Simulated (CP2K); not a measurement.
# GaHOF2 (SMILES [OH][Ga]([F])[F]): PM6

What is the vertical singlet–triplet gap of GaHOF2 at PM6? The job is set up through an ASE script.

Program for the calculation: CP2K 2026.2.

3 further runs of the same task are left out: 2 that didn't finish, 1 set aside as unsound or not needed.

### 1 The molecule

The species is GaHOF2 (5 atoms), meant as a singlet with charge 0. SMILES: `[OH][Ga]([F])[F]`. Geometry: a GFN2-xTB relaxation, a rough one for these elements and not checked as a minimum.

Bond lengths: O1–Ga2 1.728 Å, Ga2–F3 1.726 Å, Ga2–F4 1.742 Å, O1–H5 0.961 Å. Angles: O1–Ga2–F3 123.0°, O1–Ga2–F4 119.2°, F3–Ga2–F4 117.8°, Ga2–O1–H5 115.3°.

### 2 Energy and gradient at PM6

File molecule.xyz:

```xyz
5

O      0.031570     1.324650     0.050820
Ga     0.190170    -0.394380     0.128410
F      1.443320    -1.183470     1.015170
F     -0.957880    -1.392440    -0.720750
H     -0.707180     1.645640    -0.473650
```

File job.py:

```python
import numpy as np
from ase.io import read
from ase.calculators.cp2k import CP2K

atoms = read("molecule.xyz")
atoms.set_cell([14.4, 15.0, 13.7])
atoms.center()
template = """
&FORCE_EVAL
  METHOD QUICKSTEP
  &DFT
    # Quickstep
    &QS
      METHOD PM6
      EPS_DEFAULT 1.0E-10
      &SE
        &COULOMB
          CUTOFF [angstrom] 50
          RC_RANGE [angstrom] 0
        &END COULOMB
        &EXCHANGE
          CUTOFF [angstrom] 50
          RC_RANGE [angstrom] 0
        &END EXCHANGE
      &END SE
    &END QS
    # cluster boundary conditions
    &POISSON
      PERIODIC NONE
      POISSON_SOLVER ANALYTIC
    &END POISSON
    &SCF
      SCF_GUESS ATOMIC
      EPS_SCF 1.0E-07
      MAX_SCF 80
      ADDED_MOS 4
      &DIAGONALIZATION
        ALGORITHM STANDARD
      &END DIAGONALIZATION
      &MIXING
        METHOD DIRECT_P_MIXING
        ALPHA 0.4
      &END MIXING
    &END SCF
    # extra output
    &PRINT
      &MOMENTS
        PERIODIC F
        REFERENCE COM
        MAX_MOMENT 1
      &END MOMENTS
      &MO ON
        ENERGIES T
        OCCUPATION_NUMBERS T
        NDIGITS 6
        &EACH
          QS_SCF 0
        &END EACH
        ADD_LAST NUMERIC
      &END MO
      &HIRSHFELD OFF
      &END HIRSHFELD
    &END PRINT
  &END DFT
  &SUBSYS
  &END SUBSYS
&END FORCE_EVAL
"""
cp2k = CP2K(command="cp2k.psmp -s", label="run", inp=template, basis_set=None, basis_set_file=None, potential_file=None, pseudo_potential=None, xc=None, cutoff=None, max_scf=None, charge=None, uks=False,
            force_eval_method=None, print_level="LOW", poisson_solver=None, stress_tensor=False)
atoms.calc = cp2k
print("E / eV:", round(atoms.get_potential_energy(), 6))
forces = atoms.get_forces()
print(np.array2string(forces, precision=5, suppress_small=True))
print("largest force / (eV/A): %.4f" % np.linalg.norm(forces, axis=1).max())
```

The run is started by

```console
$ OMP_NUM_THREADS=1 python job.py
```

Standard output:

```text
E / eV: -1308.617324
[[ 0.09933  1.24613  0.0987 ]
 [ 0.07657 -2.02625  0.01175]
 [ 0.10272  0.07274  0.0753 ]
 [ 0.10114  0.17836  0.07684]
 [-0.37976  0.52902 -0.2626 ]]
largest force / (eV/A): 2.0277
```

run.out:

```text
CP2K| version string:                                       CP2K version 2026.2
 CP2K| Input file name                                                   run.inp

 GLOBAL| Basis set file name                                           BASIS_SET
 GLOBAL| Potential file name                                           POTENTIAL
 GLOBAL| Coordinate file name                                      __STD_INPUT__
 GLOBAL| Method name                                                        CP2K
 GLOBAL| Project name                                                        run
 GLOBAL| Run type                                                   ENERGY_FORCE
 GLOBAL| FFT library                                                       FFTW3
 GLOBAL| Diagonalization library                                       ScaLAPACK
 GLOBAL| Global print level                                                  LOW
 GLOBAL| Total number of message passing processes                             1
 GLOBAL| Number of threads for this process                                    1
 GLOBAL| CPU model name                          AMD EPYC 7R43 64-Core Processor

 GENERATE|  Preliminary Number of Bonds generated:                             0
 GENERATE|  Achieved consistency in connectivity generation.

[... 3 lines left out ...]
 *** WARNING in qs_kind_types.F:2264 :: Information provided in the input ***
[... 5 lines left out ...]
 *** WARNING in qs_kind_types.F:2264 :: Information provided in the input ***
[... 85 lines left out ...]
  *** SCF run converged in    27 steps ***
[... 9 lines left out ...]
  Heat of formation [kcal/mol]:                              -171.22400313330516
[... 14 lines left out ...]
 SE_DIPOLE| Moment [a.u.]           0.39864173      -0.56418131       0.27446566
[... 1 line left out ...]
 SE_DIPOLE| Derivative [a.u.]       0.00000000       0.00000000       0.00000000
[... 27 lines left out ...]
 -------------------------------------------------------------------------------
```

Wall time 2.3 s (1 thread of AMD EPYC 7R43 (Zen 3), shared host); peak memory 0.18 GiB.

### 3 The triplet

molecule.xyz is that of step 2.

File calc.py:

```python
import numpy as np
from ase.io import read
from ase.calculators.cp2k import CP2K

atoms = read("molecule.xyz")
atoms.set_cell([14.4, 15.0, 13.7])
atoms.center()
inp = """
&FORCE_EVAL
 METHOD QUICKSTEP
 &DFT
  CHARGE 0
  MULTIPLICITY 3
  SPIN_POLARIZED T
  &QS
   METHOD PM6
   EPS_DEFAULT 1.0E-10
   &SE
    &COULOMB
     CUTOFF [angstrom] 50
     RC_RANGE [angstrom] 0
    &END COULOMB
    &EXCHANGE
     CUTOFF [angstrom] 50
     RC_RANGE [angstrom] 0
    &END EXCHANGE
   &END SE
  &END QS
  &POISSON
   PERIODIC NONE
   POISSON_SOLVER ANALYTIC
  &END POISSON
  ! SCF settings
  &SCF
   SCF_GUESS ATOMIC
   EPS_SCF 1.0E-07
   MAX_SCF 30
   &OT ON
    MINIMIZER DIIS
    PRECONDITIONER FULL_ALL
   &END OT
   &OUTER_SCF
    EPS_SCF 1.0E-07
    MAX_SCF 5
   &END OUTER_SCF
  &END SCF
  &PRINT
   &MOMENTS
    PERIODIC F
    REFERENCE COM
    MAX_MOMENT 1
   &END MOMENTS
   &MO_CUBES
    NLUMO 5
    NHOMO -1
    WRITE_CUBE F
   &END MO_CUBES
   &HIRSHFELD OFF
   &END HIRSHFELD
  &END PRINT
 &END DFT
 &SUBSYS
 &END SUBSYS
&END FORCE_EVAL
"""
calculator = CP2K(command="cp2k.psmp -s", label="qs", inp=inp, basis_set=None, basis_set_file=None, potential_file=None, pseudo_potential=None, xc=None, cutoff=None, max_scf=None, charge=None, uks=False,
            force_eval_method=None, print_level="LOW", poisson_solver=None, stress_tensor=False)
atoms.calc = calculator
print("E / eV:", round(atoms.get_potential_energy(), 6))
forces = atoms.get_forces()
print(np.array2string(forces, precision=5, suppress_small=True))
print("largest force / (eV/A): %.4f" % np.linalg.norm(forces, axis=1).max())
```

The run is started by

```console
$ OMP_NUM_THREADS=1 python calc.py
```

Standard output:

```text
E / eV: -1304.927165
[[ 0.67531  6.80738  0.62878]
 [ 0.68879 -7.07123  0.34526]
 [ 0.67536 -0.56857  0.4751 ]
 [-0.36487 -0.45887 -0.27324]
 [-1.6746   1.29129 -1.1759 ]]
largest force / (eV/A): 7.1131
```

qs.out:

```text
CP2K| version string:                                       CP2K version 2026.2
 CP2K| Input file name                                                    qs.inp

 GLOBAL| Basis set file name                                           BASIS_SET
 GLOBAL| Potential file name                                           POTENTIAL
 GLOBAL| Coordinate file name                                      __STD_INPUT__
 GLOBAL| Method name                                                        CP2K
 GLOBAL| Project name                                                         qs
 GLOBAL| Run type                                                   ENERGY_FORCE
 GLOBAL| FFT library                                                       FFTW3
 GLOBAL| Diagonalization library                                       ScaLAPACK
 GLOBAL| Global print level                                                  LOW
 GLOBAL| Total number of message passing processes                             1
 GLOBAL| Number of threads for this process                                    1
 GLOBAL| CPU model name                          AMD EPYC 7R43 64-Core Processor

 GENERATE|  Preliminary Number of Bonds generated:                             0
 GENERATE|  Achieved consistency in connectivity generation.

 *** WARNING in qs_kind_types.F:2264 :: Information provided in the input ***
[... 5 lines left out ...]
 *** WARNING in qs_kind_types.F:2264 :: Information provided in the input ***
[... 79 lines left out ...]
  Step     Update method      Time    Convergence         Total energy    Change
[... 17 lines left out ...]
  Heat of formation [kcal/mol]:                               -70.53373969411327
[... 14 lines left out ...]
  Step     Update method      Time    Convergence         Total energy    Change
[... 14 lines left out ...]
  Total energy [eV]:                                        -1304.92716537121419
[... 4 lines left out ...]
  outer SCF iter =    2 RMS gradient =   0.73E-07 energy =        -47.9551930269
[... 2 lines left out ...]
 SE_DIPOLE| Dipole type                                             non-periodic
[... 1 line left out ...]
 SE_DIPOLE| Moment [Debye]          1.28965013      -5.82253252       0.80334223
[... 2 lines left out ...]
 *** WARNING in qs_scf_post_se.F:140 :: Printing of MO cube files not ***
[... 28 lines left out ...]
 -------------------------------------------------------------------------------
```

Wall time 4.8 s (1 thread of AMD EPYC 7R43 (Zen 3), shared host); peak memory 0.18 GiB.

### 4 What came out

Level: PM6.

```
                                        quantity            value
                           singlet: total energy     -48.09080 Eh
                          singlet: dipole moment           1.89 D
                            singlet: HOMO energy        -13.37 eV
                            singlet: LUMO energy         -1.87 eV
                          singlet: HOMO–LUMO gap         11.50 eV
                      singlet: heat of formation  -171.2 kcal/mol
                           triplet: total energy     -47.95519 Eh
                          triplet: dipole moment           6.02 D
                      triplet: heat of formation   -86.1 kcal/mol
vertical energy of the triplet above the singlet         3.690 eV
```

What this shows: At this shape the triplet lies 3.69 eV (356 kJ/mol) above the singlet.
